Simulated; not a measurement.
# Cd2Se: from a guess to a relaxed structure, part 2 of 2

Aim: relax a trial structure of Cd2Se and see where it ends.

DFT PBE, scalar-relativistic, plane waves, PAW. Earlier steps stand in the parts before.

## (3) Full relaxation

input.yaml reads:

```yaml
crystal:
  lattice:
    - [0.0, 3.48858947, 3.48858947]
    - [3.48858947, 0.0, 3.48858947]
    - [3.48858947, 3.48858947, 0.0]
  atoms:
    - { symbol: Cd, position: [0.25, 0.25, 0.25] }
    - { symbol: Cd, position: [0.75, 0.75, 0.75] }
    - { symbol: Se, position: [0.0, 0.0, 0.0] }
basis:
  ecutwfc: 420
kpoints:
  mp_grid: { grid: [12, 12, 12] }
hamiltonian:
  xc: pbe
scf:
  occupations: { method: gaussian, width: 0.1 }
output:
  forces: true
  stress: true
  eigenvalues: true
  write_density: true
  write_potential: true
  elf: true
  volumetric_format: npy
relax:
  adjacent_minimum: "off"
  f_tol: 0.01
  max_steps: 80
  cell: { stress_tol: 0.05 }
```

Command:

```console
> dft run input.yaml --threads 1 --pin off --max-ram 2560MiB --backend cpu --events-out ev --progress --plain --runs-dir out
```

Standard output:

```text
Warning: RAYON_NUM_THREADS=1 ignored (pool sized by the plan → 1); use --threads N
Engine: dft, aarch64-unknown-linux-gnu
Pseudopotentials: kind: paw
Pseudopotential: Cd, paw, valence charge 20, recommended cutoff 420 eV (normal), Cd.paw
Pseudopotential: Se, paw, valence charge 16, recommended cutoff 420 eV (normal), Se.paw
Functional definition: PBE
  parameter kappa = 0.804
  parameter beta = 0.06672455060314922
  exchange = pbe_x(kappa = kappa, mu = beta*pi^2/3)
  correlation = pbe_c(beta = beta)
Crystal: 3 atoms, lattice volume = 84.914 Å³
Basis set: ecut = 420 eV, 1639 PW (Γ), exchange–correlation on 72×72×72 points (8 copies of the dense FFT grid, shifted against one another)
Bands: 34, of which v1, the nominal top of the filled ones, is band 28 counted from 1 (27 counted from 0)
Symmetry: 48 space group operations
Space group: Fm-3m (ITA 225), of the structure as read, at distance tolerance 4.4e-5 Å
k-points: 72 of 1728
Non-local potential: Cd, projectors of the file, l = 0: 3, l = 1: 2, l = 2: 2, l = 3: 1
Non-local potential: Se, projectors of the file, l = 0: 2, l = 1: 2, l = 2: 3, l = 3: 1
PAW form: soft (Blöchl's): semilocal exchange-correlation on the pseudo side does not see the compensation charge
PAW one-centre angular grid: Cd, 590 points (default); XC on 64 Gauss nodes
PAW one-centre angular grid: Se, 590 points (default); XC on 64 Gauss nodes
Initial density: superposition of atomic densities (neutral atoms: chi_scale 0, normalization atom), corrected by the library's trained network
Initial wavefunctions: pseudopotential atomic-orbital guess
Functional: x = pbe(κ = 0.804, μ = 0.2195149727645171), c = pbe(β = 0.06672455060314922)
SCF iter   1: F=—  HF=-21978.125947 eV  |F-HF|=—  |Δ(HF+E_count)|=         —  Δρ=1.74e-3  dr2=5.12e-3  ethr=1.77e-3  ⟨swp⟩=5.6  Hψ=8865  notcnv=0  defer=1
preconditioner: auto → LDOS  [metal: Δε(μ)=0.019 eV  Ē_g=11.404 eV  σ=0.100 eV  W_gap=0.11  n_scr=14 (ndim 8)  ℏωp=22.1 eV  f_vac=0.116  D(μ)=1.17/eV (n_scr^D=8)  β→1.0]
SCF iter   2: F=—  HF=-21978.126923 eV  |F-HF|=—  |Δ(HF+E_count)|=   9.76e-4  Δρ=3.02e-4  dr2=1.19e-4  ethr=9.14e-6  ⟨swp⟩=2.0  Hψ=3327  notcnv=0  defer=1
SCF iter   3: F=—  HF=-21978.127089 eV  |F-HF|=—  |Δ(HF+E_count)|=   1.66e-4  Δρ=1.57e-4  dr2=2.59e-5  ethr=2.12e-7  ⟨swp⟩=2.0  Hψ=3411  notcnv=0  defer=1
SCF iter   4: F=—  HF=-21978.127119 eV  |F-HF|=—  |Δ(HF+E_count)|=   3.08e-5  Δρ=2.11e-4  dr2=2.56e-5  ethr=4.63e-8  ⟨swp⟩=2.0  Hψ=4377  notcnv=0  defer=1
SCF iter   5: F=—  HF=-21978.127111 eV  |F-HF|=—  |Δ(HF+E_count)|=   8.05e-6  Δρ=1.11e-5  dr2=1.24e-7  ethr=4.57e-8  ⟨swp⟩=2.0  Hψ=4226  notcnv=0  defer=1
SCF iter   6: F=-21978.127111 eV  HF=-21978.127111 eV  |F-HF|=2.07e-9  |Δ(HF+E_count)|=   1.16e-8  Δρ=1.20e-6  dr2=1.37e-9  ethr=1.79e-10  ⟨swp⟩=10.9  Hψ=15293  notcnv=0
SCF 1 converged in 6 iterations: F = -21978.127111 eV  dr2 = 1.37e-9
relax step   1: F+E_penalty+E_count = -21978.12711141 eV  Δ(F+E_penalty+E_count) = +0.000e0 eV  max|allowed force component| = 4.934e-17 eV/Å  Δτ_max = 0.0000 Å  P = -0.827 GPa  Ω = 84.914 Å³  (6 SCF iters, dr2 threshold 1.00e-7 eV, accepted)
Crystal: 3 atoms, lattice volume = 83.042 Å³
Initial density: handed on by an earlier stage of this run
Initial wavefunctions: those handed on with the density
iter 1 solved again at ethr=2.50e-6 eV; its pass at ethr=3.10e-3 eV (dr2=1.40e-3 eV) is discarded
SCF iter   1: F=—  HF=-21978.133463 eV  |F-HF|=—  |Δ(HF+E_count)|=         —  Δρ=8.17e-4  dr2=1.38e-3  ethr=2.50e-6  ⟨swp⟩=1.0  Hψ=10974  notcnv=0
preconditioner: auto → LDOS  [metal: Δε(μ)=0.025 eV  Ē_g=11.500 eV  σ=0.100 eV  W_gap=0.14  n_scr=14 (ndim 8)  ℏωp=22.3 eV  f_vac=0.116  D(μ)=1.23/eV (n_scr^D=8)  β→1.0]
SCF iter   2: F=—  HF=-21978.133058 eV  |F-HF|=—  |Δ(HF+E_count)|=   4.04e-4  Δρ=2.24e-4  dr2=4.03e-5  ethr=2.47e-6  ⟨swp⟩=2.0  Hψ=3534  notcnv=0
SCF iter   3: F=—  HF=-21978.133068 eV  |F-HF|=—  |Δ(HF+E_count)|=   1.00e-5  Δρ=1.65e-4  dr2=1.77e-5  ethr=7.19e-8  ⟨swp⟩=2.0  Hψ=4471  notcnv=0
SCF iter   4: F=—  HF=-21978.133061 eV  |F-HF|=—  |Δ(HF+E_count)|=   7.44e-6  Δρ=2.65e-5  dr2=6.84e-7  ethr=3.15e-8  ⟨swp⟩=2.0  Hψ=3905  notcnv=0
SCF iter   5: F=-21978.133061 eV  HF=-21978.133061 eV  |F-HF|=1.19e-7  |Δ(HF+E_count)|=   1.55e-7  Δρ=1.40e-5  dr2=1.17e-7  ethr=5.36e-10  ⟨swp⟩=9.2  Hψ=19451  notcnv=0
SCF 2 converged in 5 iterations: F = -21978.133061 eV  dr2 = 1.17e-7
  Residual-converged pass: ⟨swp⟩=1.0  Hψ=2742  notcnv=0  max |occ|·‖R‖ = 7.0e-9 eV (tolerance 1.0e-8 eV)  dr2=1.17e-7  dr2_onsite=7.10e-8  max |Δocc| = 6.4e-13
relax step   2: F+E_penalty+E_count = -21978.13306079 eV  Δ(F+E_penalty+E_count) = -5.949e-3 eV  max|allowed force component| = 6.168e-17 eV/Å  Δτ_max = 0.0000 Å  P = -0.102 GPa  Ω = 83.042 Å³  energy of the carried Pulay correction = +4.333e-4 eV  (5 SCF iters, dr2 threshold 3.00e-7 eV, accepted)
Crystal: 3 atoms, lattice volume = 82.784 Å³
iter 1 solved again at ethr=7.63e-8 eV; its pass at ethr=3.10e-3 eV (dr2=4.27e-5 eV) is discarded
SCF iter   1: F=—  HF=-21978.133190 eV  |F-HF|=—  |Δ(HF+E_count)|=         —  Δρ=1.13e-4  dr2=2.72e-5  ethr=7.63e-8  ⟨swp⟩=2.0  Hψ=10587  notcnv=0
preconditioner: auto → LDOS  [metal: Δε(μ)=0.017 eV  Ē_g=11.508 eV  σ=0.100 eV  W_gap=0.09  n_scr=14 (ndim 8)  ℏωp=22.4 eV  f_vac=0.115  D(μ)=1.22/eV (n_scr^D=8)  β→1.0]
SCF iter   2: F=—  HF=-21978.133191 eV  |F-HF|=—  |Δ(HF+E_count)|=   1.51e-6  Δρ=4.09e-5  dr2=1.18e-6  ethr=4.85e-8  ⟨swp⟩=2.0  Hψ=3534  notcnv=0
SCF iter   3: F=—  HF=-21978.133202 eV  |F-HF|=—  |Δ(HF+E_count)|=   1.06e-5  Δρ=3.55e-5  dr2=7.38e-7  ethr=2.10e-9  ⟨swp⟩=2.0  Hψ=4472  notcnv=0
SCF iter   4: F=—  HF=-21978.133201 eV  |F-HF|=—  |Δ(HF+E_count)|=   2.49e-7  Δρ=8.24e-6  dr2=4.46e-8  ethr=1.32e-9  ⟨swp⟩=2.0  Hψ=3195  notcnv=0
SCF iter   5: F=-21978.133201 eV  HF=-21978.133201 eV  |F-HF|=9.60e-10  |Δ(HF+E_count)|=   6.25e-9  Δρ=1.87e-6  dr2=2.23e-9  ethr=4.68e-11  ⟨swp⟩=7.0  Hψ=12753  notcnv=0
SCF 3 converged in 5 iterations: F = -21978.133201 eV  dr2 = 2.23e-9
relax step   3: F+E_penalty+E_count = -21978.13320136 eV  Δ(F+E_penalty+E_count) = -1.406e-4 eV  max|allowed force component| = 1.727e-16 eV/Å  Δτ_max = 0.0000 Å  P = +0.004 GPa  Ω = 82.784 Å³  energy of the carried Pulay correction = +4.943e-4 eV  (5 SCF iters, dr2 threshold 2.62e-8 eV, accepted)
Initial wavefunctions: pseudopotential atomic-orbital guess (no wavefunctions were taken with the density)
iter 1 solved again at ethr=2.64e-8 eV; its pass at ethr=3.10e-3 eV (dr2=1.48e-5 eV) is discarded
SCF iter   1: F=—  HF=-21978.132682 eV  |F-HF|=—  |Δ(HF+E_count)|=         —  Δρ=5.56e-5  dr2=4.52e-7  ethr=2.64e-8  ⟨swp⟩=3.1  Hψ=14964  notcnv=0
preconditioner: auto → LDOS  [metal: Δε(μ)=0.016 eV  Ē_g=11.507 eV  σ=0.100 eV  W_gap=0.09  n_scr=14 (ndim 8)  ℏωp=22.4 eV  f_vac=0.115  D(μ)=1.22/eV (n_scr^D=8)  β→1.0]
SCF iter   2: F=—  HF=-21978.132690 eV  |F-HF|=—  |Δ(HF+E_count)|=   7.60e-6  Δρ=3.19e-5  dr2=5.16e-7  ethr=8.07e-10  ⟨swp⟩=2.0  Hψ=4470  notcnv=0
SCF iter   3: F=—  HF=-21978.132690 eV  |F-HF|=—  |Δ(HF+E_count)|=   2.05e-7  Δρ=1.04e-5  dr2=5.81e-8  ethr=8.07e-10  ⟨swp⟩=2.0  Hψ=4467  notcnv=0
SCF iter   4: F=—  HF=-21978.132690 eV  |F-HF|=—  |Δ(HF+E_count)|=   1.84e-8  Δρ=1.82e-6  dr2=1.74e-9  ethr=1.04e-10  ⟨swp⟩=2.5  Hψ=4397  notcnv=0
SCF iter   5: F=—  HF=-21978.132690 eV  |F-HF|=—  |Δ(HF+E_count)|=  4.80e-10  Δρ=2.92e-7  dr2=3.89e-11  ethr=3.11e-12  ⟨swp⟩=2.0  Hψ=3983  notcnv=0
SCF iter   6: F=-21978.132690 eV  HF=-21978.132690 eV  |F-HF|=7.28e-12  |Δ(HF+E_count)|=  2.55e-11  Δρ=2.40e-8  dr2=6.95e-13  ethr=1.00e-12  ⟨swp⟩=5.1  Hψ=9791  notcnv=0
SCF 4 converged in 6 iterations: F = -21978.132690 eV  dr2 = 6.95e-13
relax step   4: F+E_penalty+E_count = -21978.13268966 eV  Δ(F+E_penalty+E_count) = +5.117e-4 eV  max|allowed force component| = 2.220e-16 eV/Å  Δτ_max = 0.0000 Å  P = +0.006 GPa  Ω = 82.784 Å³  stress off target by 5.86e-3 GPa  SCF on the basis re-selected at this cell (its energy is not comparable with the rows above)  (6 SCF iters)
basis re-selected at this cell: Δ(F+E_penalty+E_count) = +5.117e-4 eV, ΔP = +0.002 GPa vs the last step (what re-selecting the basis moved, of the pressure what is left beyond the Pulay correction that the steps carried, after the strain that the cell walked since its last selection, with what the two solves' SCF thresholds leave and, on support functions, any second-order correction that the steps lacked; it is no measure of the basis error at this ecutwfc). This SCF's stress stands 5.86e-3 GPa from its target on what of the cell is left free (relax.cell.stress_tol is 5.00e-2 GPa) and its largest allowed force component is 2.22e-16 eV/Å (relax.f_tol is 1.00e-2 eV/Å): within both
SCF converged after 6 iterations
Free energy (F): -21978.132690 eV
Harris-Foulkes:  -21978.132690 eV  (|F-HF|=7.28e-12)
Internal energy: -21978.126578 eV  (E = F + TS)
E sigma→0 (E₀):  -21978.129634 eV
Entropy (-TS):   -0.006112 eV (-2.037 meV/atom)
Fermi energy:    9.757351 eV
--- Per-component energies (eV) ---
  E_band       = -1344.495510
  E_kinetic    = 1126.764638
  E_local      = -9514.230310  (includes V_loc(G=0)·N_el)
  E_nonlocal   = -529.364042
  E_hartree    = 4487.363449
  E_xc         = -456.534178
  E_vxc        = -539.758149  (∫ρ·V_xc dr)
  E_paw        = -10078.033538  (= ΣΔE_a)
  E_vpaw       = -862.633890  (= ΣTr[D̂ρ^β])
  E_aug_tail   = -0.000660  (compensation charges beyond the density's cutoff)
  E_ewald      = -7014.091937
  E_smearing   = -0.006112  (= −TS)
  E_closure    = 0.000000  (closes the sum)
  Σ components = -21978.132690   (vs F -21978.132690, Δ=0.00e0)
--- Forces (eV/Å), atoms counted from 1 ---
  atom   1  Cd    -0.00000000     0.00000000    -0.00000000
  atom   2  Cd     0.00000000     0.00000000    -0.00000000
  atom   3  Se    -0.00000000     0.00000000     0.00000000
  max |Σ_I F_I| component: 1.11e-16 eV/Å
--- Stress (GPa, compression-positive) ---
        0.005865      -0.000000      -0.000000
       -0.000000       0.005865      -0.000000
       -0.000000      -0.000000       0.005865
  P = ⅓ Tr σ = 0.0059 GPa (0.059 kbar)
--- Band table (eV; the first three rows and the last of 72) ---
  k-point 0: bands = ["-93.0804", "-93.0800", "-54.1420", "-54.1420", "-54.1420", "-54.1382", "-54.1382", "-54.1382", "-38.6445", "-38.6445", "-38.6445", "-38.6438", "-38.6438", "-3.9944", "0.6630", "0.6630", "0.6630", "0.6858", "0.6858", "1.1887", "1.1887", "1.1887", "1.3782", "1.3782", "6.0360", "7.3901", "7.3901", "7.3901", "11.5733", "11.5733", "11.5733", "11.7741", "16.2956", "16.2956"]
  k-point 1: bands = ["-93.0804", "-93.0800", "-54.1420", "-54.1420", "-54.1420", "-54.1383", "-54.1382", "-54.1382", "-38.6445", "-38.6445", "-38.6445", "-38.6438", "-38.6438", "-3.9817", "0.6675", "0.6675", "0.6841", "0.7017", "0.7017", "1.1809", "1.1828", "1.1828", "1.3649", "1.3649", "5.8158", "7.3477", "7.3477", "7.5556", "10.8137", "11.6699", "11.6699", "12.7365", "15.8538", "15.8538"]
  k-point 2: bands = ["-93.0804", "-93.0800", "-54.1418", "-54.1418", "-54.1418", "-54.1385", "-54.1384", "-54.1384", "-38.6445", "-38.6445", "-38.6445", "-38.6438", "-38.6438", "-3.9469", "0.6875", "0.6875", "0.7410", "0.7410", "0.7476", "1.1601", "1.1653", "1.1653", "1.3261", "1.3261", "5.3519", "7.2401", "7.2401", "7.7731", "10.3860", "11.9134", "11.9134", "13.7045", "15.3654", "15.3654"]
  k-point 71: bands = ["-93.0802", "-93.0802", "-54.1425", "-54.1425", "-54.1401", "-54.1401", "-54.1378", "-54.1378", "-38.6445", "-38.6445", "-38.6445", "-38.6438", "-38.6438", "-3.7431", "0.8225", "0.8225", "0.8523", "0.9953", "0.9953", "1.1156", "1.1379", "1.1423", "1.1423", "1.2127", "4.7703", "4.7703", "5.7207", "10.6681", "10.6681", "11.5179", "11.7377", "15.3626", "15.3626", "17.4291"]
--- Relaxed structure (3 steps of the walk, 3 accepted, 1 SCFs on fresh bases) ---
  F+E_penalty+E_count = -21978.13268966 eV   max|allowed force component| = 2.220e-16 eV/Å   (the final SCF, on the basis selected at the relaxed cell)
  cell:  # Å, volume = 82.7842 Å³
    - [-4.847569760202036e-34, 3.459174213736189, 3.459174213736189]
    - [3.459174213736189, -8.986564347079526e-35, 3.459174213736189]
    - [3.459174213736189, 3.459174213736189, 1.6559959106910668e-34]
  atoms:
    - { symbol: Cd, position: [0.24999999999999997, 0.24999999999999997, 0.24999999999999997] }
    - { symbol: Cd, position: [0.7499999999999998, 0.7499999999999998, 0.7499999999999998] }
    - { symbol: Se, position: [3.57884138048502e-34, -4.518119514624099e-34, -2.168007285125098e-34] }
```

Wall time 45 s (1 thread of Arm Neoverse V2, shared host); peak memory 0.47 GiB.

Step by step:

| step | energy from step 1 (eV/cell) | largest force component (eV/Å) | pressure (GPa) | volume (Å³) |
| --- | --- | --- | --- | --- |
| 1 | 0.0000 | 0.0000 | -0.83 | 84.91 |
| 2 | -0.0059 | 0.0000 | -0.10 | 83.04 |
| 3 | -0.0061 | 0.0000 | 0.00 | 82.78 |
| 4 | -0.0056 | 0.0000 | 0.01 | 82.78 |

Step 1 is the start. Step 4 repeats the geometry before it on a plane-wave basis chosen anew for that cell, so its energy need not be comparable with the rows above.

Lengths and angles in the start's conventional setting:

|  | before | after | change |
| --- | --- | --- | --- |
| a (Å) | 6.977 | 6.918 | -0.8 % |
| b (Å) | 6.977 | 6.918 | -0.8 % |
| c (Å) | 6.977 | 6.918 | -0.8 % |
| volume (Å³/atom) | 28.30 | 27.59 | -2.5 % |
| shortest distance (Å) | 3.021 | 2.996 | -0.8 % |
| space group (0.01 Å) | Fm-3m | Fm-3m | same |

The run keeps the 48 symmetry operations of the start, so it could not have lowered the symmetry.

The maps below are laid out on this run's own conventional cell (a, b, c = 6.918, 6.918, 6.918 Å).

Density in a lattice plane of the grid's cell (edges 6.92 and 6.92 Å, at 0.250 of the third edge), which holds Cd.

Values in e/Å³, 12 rows by 12 columns:
```
 0.07  0.09  0.17  0.28  0.17  0.09  0.07  0.09  0.17  0.28  0.17  0.09
 0.08  0.17  1.68  6.55  1.69  0.17  0.08  0.17  1.68  6.56  1.68  0.17
 0.09  0.28  6.56 26.56  6.55  0.28  0.09  0.28  6.55 26.56  6.56  0.28
 0.08  0.17  1.68  6.56  1.68  0.17  0.08  0.17  1.69  6.55  1.68  0.17
 0.07  0.09  0.17  0.28  0.17  0.09  0.07  0.09  0.17  0.28  0.17  0.09
 0.06  0.07  0.08  0.09  0.08  0.07  0.06  0.07  0.08  0.09  0.08  0.07
 0.07  0.09  0.17  0.28  0.17  0.09  0.07  0.09  0.17  0.28  0.17  0.09
 0.08  0.17  1.68  6.56  1.68  0.17  0.08  0.17  1.68  6.55  1.69  0.17
 0.09  0.28  6.55 26.56  6.56  0.28  0.09  0.28  6.56 26.56  6.55  0.28
 0.08  0.17  1.69  6.55  1.68  0.17  0.08  0.17  1.68  6.56  1.68  0.17
 0.07  0.09  0.17  0.28  0.17  0.09  0.07  0.09  0.17  0.28  0.17  0.09
 0.06  0.07  0.08  0.09  0.08  0.07  0.06  0.07  0.08  0.09  0.08  0.07
```
Columns run along the first of these edges and rows up along the second, over one cell in 12 and 12 even steps from the bottom left corner. Atoms in the plane (fractional): Cd at (0.25, 0.25), Cd at (0.75, 0.75), Cd at (0.25, 0.75), Cd at (0.75, 0.25).

ELF in the same plane.

Values, 12 rows by 12 columns:
```
0.16 0.15 0.17 0.19 0.17 0.15 0.16 0.15 0.17 0.19 0.17 0.15
0.15 0.17 0.37 0.52 0.37 0.17 0.15 0.17 0.37 0.52 0.37 0.17
0.15 0.19 0.52 0.90 0.52 0.19 0.14 0.19 0.52 0.90 0.52 0.19
0.15 0.17 0.37 0.52 0.37 0.17 0.15 0.17 0.37 0.52 0.37 0.17
0.16 0.15 0.17 0.19 0.17 0.15 0.16 0.15 0.17 0.19 0.17 0.15
0.18 0.16 0.15 0.15 0.15 0.16 0.18 0.16 0.15 0.14 0.15 0.16
0.16 0.15 0.17 0.19 0.17 0.15 0.16 0.15 0.17 0.19 0.17 0.15
0.15 0.17 0.37 0.52 0.37 0.17 0.15 0.17 0.37 0.52 0.37 0.17
0.14 0.19 0.52 0.90 0.52 0.19 0.15 0.19 0.52 0.90 0.52 0.19
0.15 0.17 0.37 0.52 0.37 0.17 0.15 0.17 0.37 0.52 0.37 0.17
0.16 0.15 0.17 0.19 0.17 0.15 0.16 0.15 0.17 0.19 0.17 0.15
0.18 0.16 0.15 0.14 0.15 0.16 0.18 0.16 0.15 0.15 0.15 0.16
```
Columns run along the first of these edges and rows up along the second, over one cell in 12 and 12 even steps from the bottom left corner. Atoms in the plane (fractional): Cd at (0.25, 0.25), Cd at (0.75, 0.75), Cd at (0.25, 0.75), Cd at (0.75, 0.25).

Both are smooth fields of the valence electrons: close to the nuclei they are not physical.

The highest ELF values outside the cores: 0.79 in the shell around Se, 0.8 Å from Se.

## (4) Summary of results

What follows sums up all 2 parts. Changes of volume or cell count from the first structure of part 1.

```
                              quantity                                                                      value
symmetry at the end (tolerance 0.05 Å)                                                space group Fm-3m (No. 225)
                     conventional cell  a = 6.918 Å, b = 6.918 Å, c = 6.918 Å, α = 90.00°, β = 90.00°, γ = 90.00°
                                volume                                                              27.59 Å³/atom
              energy over the elements                                                              -0.05 eV/atom
                       gap on the mesh                                                               none (metal)
```

**Reading.** The space group Fm-3m (No. 225) is kept, and the volume per atom shrinks by 2.5 % from the first guess. The formation energy of this structure is too near zero to say whether it is bound against the elements. No finished test with a distortion of lower symmetry is shown, so the end may be a saddle point. Spin polarisation is off in the runs that give these values; a magnetic solution could lie lower.
